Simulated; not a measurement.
# Al12Si: the cost of one run

Method: DFT PBE, scalar-relativistic, plane waves, PAW.

5 further runs of the same task are left out: 5 set aside as unsound or not needed.

## 1. Starting point

The structure is cubic, space group Fm-3m (No. 225). The conventional cell has a = 4.041 Å, b = 4.041 Å, c = 4.041 Å, α = 90.00°, β = 90.00°, γ = 90.00°. Around Al (site symmetry m-3m) lie 12 Al at 2.86 Å.

Coordinates:

```xyz
1
Lattice="0.0000 2.0203 2.0203 2.0203 0.0000 2.0203 2.0203 2.0203 0.0000" Properties=species:S:1:pos:R:3 pbc="T T T"
Al    0.0000    0.0000    0.0000
```

It is the result of an earlier relaxation at this level (volume 16.49 Å³/atom; gap on the mesh: none (metal)).

## 2. Setting up the map

Atoms count from 1 in the order of the input.

Si is moved over the surface cell; relaxed at each place: the height of the adsorbate's atoms; substrate rigid; the origin of the map has the adsorbate above Al9.

- position of Si13 along the first surface vector, from above Al9: 6 values from 0.000 to 0.833, periodic
- position of Si13 along the second surface vector, from above Al9: 6 values from 0.000 to 0.833, periodic

Relaxed at each point: the height of the adsorbate's atoms; substrate rigid. Points are written as (first, second).

The two vectors of the plane (Å): (2.857, 0.000, 0.000); (0.000, 2.857, 0.000).

## 3. Grid point (0/6, 0/6) of the map's two axes

The input, input.yaml:

```yaml
crystal:
  lattice:
    - [5.7143028096, 0.0, 0.0]
    - [0.0, 5.7143028096, 0.0]
    - [0.0, 0.0, 19.6750228547]
  atoms:
    - { symbol: Al, position: [0.25, 0.25, 0.2033034487] }
    - { symbol: Al, position: [0.25, 0.75, 0.2033034487] }
    - { symbol: Al, position: [0.75, 0.25, 0.2033034487] }
    - { symbol: Al, position: [0.75, 0.75, 0.2033034487] }
    - { symbol: Al, position: [0.0, 0.0, 0.3092772455] }
    - { symbol: Al, position: [0.0, 0.5, 0.3092772455] }
    - { symbol: Al, position: [0.5, 0.0, 0.3092772455] }
    - { symbol: Al, position: [0.5, 0.5, 0.3092772455] }
    - { symbol: Al, position: [0.25, 0.25, 0.4155025849] }
    - { symbol: Al, position: [0.25, 0.75, 0.4155025849] }
    - { symbol: Al, position: [0.75, 0.25, 0.4155025849] }
    - { symbol: Al, position: [0.75, 0.75, 0.4155025849] }
    - { symbol: Si, position: [0.25, 0.25, 0.5334185852] }
basis:
  ecutwfc: 420
kpoints:
  mp_grid: { grid: [5, 5, 1] }
hamiltonian:
  xc: pbe
scf:
  occupations: { method: gaussian, width: 0.1 }
output:
  forces: true
  eigenvalues: true
relax:
  adjacent_minimum: "off"
  f_tol: 0.025
  max_steps: 16
  constraints:
    - { sites: [0, 1, 2, 3, 4, 5, 6, 7, 8, 9, 10, 11] }
    - { sites: [12], fix: xy }
efield:
  axis: 3
  dipole_correction: true
  ramp_width: 0.04
```

Launch:

```bash
> dft run input.yaml --threads 4 --pin off --max-ram 12288MiB --backend cpu --events-out ev --progress --plain --runs-dir out
```

**Question.** How long does this run take on 4 threads of Arm Neoverse V2, shared host, and how much memory does it need?

About 7.6 s, with a peak of 0.85 GiB.
